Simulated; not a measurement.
# SnO: the cost of one run

Method: DFT PBE+D3(BJ), scalar-relativistic, plane waves, PAW.

20 further runs of the same task are left out: 1 that didn't finish, 19 set aside as unsound or not needed.

**1. The system as given**

The structure is orthorhombic, space group Pmn2_1 (No. 31). The conventional cell has a = 3.377 Å, b = 30.000 Å, c = 3.936 Å, α = 90.00°, β = 90.00°, γ = 90.00°. Sn (site symmetry m) is surrounded by 3 O at 2.14 to 2.17 Å. O (site symmetry m) is surrounded by 3 Sn at 2.14 to 2.17 Å.

Coordinates:

```cif
data_structure
_symmetry_space_group_name_H-M 'P 1'
_symmetry_Int_Tables_number 1
_cell_length_a 3.9360
_cell_length_b 3.3768
_cell_length_c 30.0000
_cell_angle_alpha 90.000
_cell_angle_beta 90.000
_cell_angle_gamma 90.000
_cell_volume 398.73
loop_
_atom_site_label
_atom_site_type_symbol
_atom_site_fract_x
_atom_site_fract_y
_atom_site_fract_z
_atom_site_occupancy
Sn1 Sn 0.12879 0.25000 0.54440 1
Sn2 Sn 0.62879 0.75000 0.45560 1
O1 O 0.43121 0.75000 0.52220 1
O2 O 0.93121 0.25000 0.47780 1
```

This sheet was relaxed beforehand with the same method; its gap on the mesh is 2.65 eV.

**2. The grid**

Atoms count from 1 in the order of the input.

The lattice constant and the thickness of a sheet are varied, nothing relaxed.

The axes are (1) lattice constant a of the sheet (both vectors scaled alike): 7 values from 3.621 to 4.251 Å; (2) thickness: height of Sn1 above Sn2, all heights scaled alike: 7 values from 2.387 to 2.941 Å.

Nothing else is relaxed. Points are written as (first, second).

**3. Grid point (3.621 Å, 2.387 Å)**

Along c the cell is not periodic, so the sheet has no images above or below.

input.yaml reads:

```yaml
crystal:
  lattice:
    - [3.621, 0.0, 0.0]
    - [0.0, 3.106616922, 0.0]
    - [0.0, 0.0, 30.0]
  atoms:
    - { symbol: Sn, position: [0.1287884791, 0.25, 0.5397833333] }
    - { symbol: Sn, position: [0.6287884791, 0.75, 0.4602166667] }
    - { symbol: O, position: [0.4312115209, 0.75, 0.5198913895] }
    - { symbol: O, position: [-0.0687884791, 0.25, 0.4801086105] }
  periodic: [true, true, false]
basis:
  ecutwfc: 420
kpoints:
  mp_grid: { grid: [6, 8, 1] }
hamiltonian:
  xc: pbe
  pseudopotentials: { kind: paw, paw: { folder: soft_1 } }
  dispersion: d3bj
scf:
  occupations: { method: gaussian, width: 0.02 }
output:
  forces: true
  stress: true
  eigenvalues: true
```

Command:

```console
> dft run input.yaml --threads 1 --pin off --max-ram 3072MiB --backend cpu --events-out ev --progress --plain --runs-dir out
```

**Question.** How long does this run take on 1 thread of Arm Neoverse V2, shared host, and how much memory does it need?

About 15 s, with a peak of 0.47 GiB.
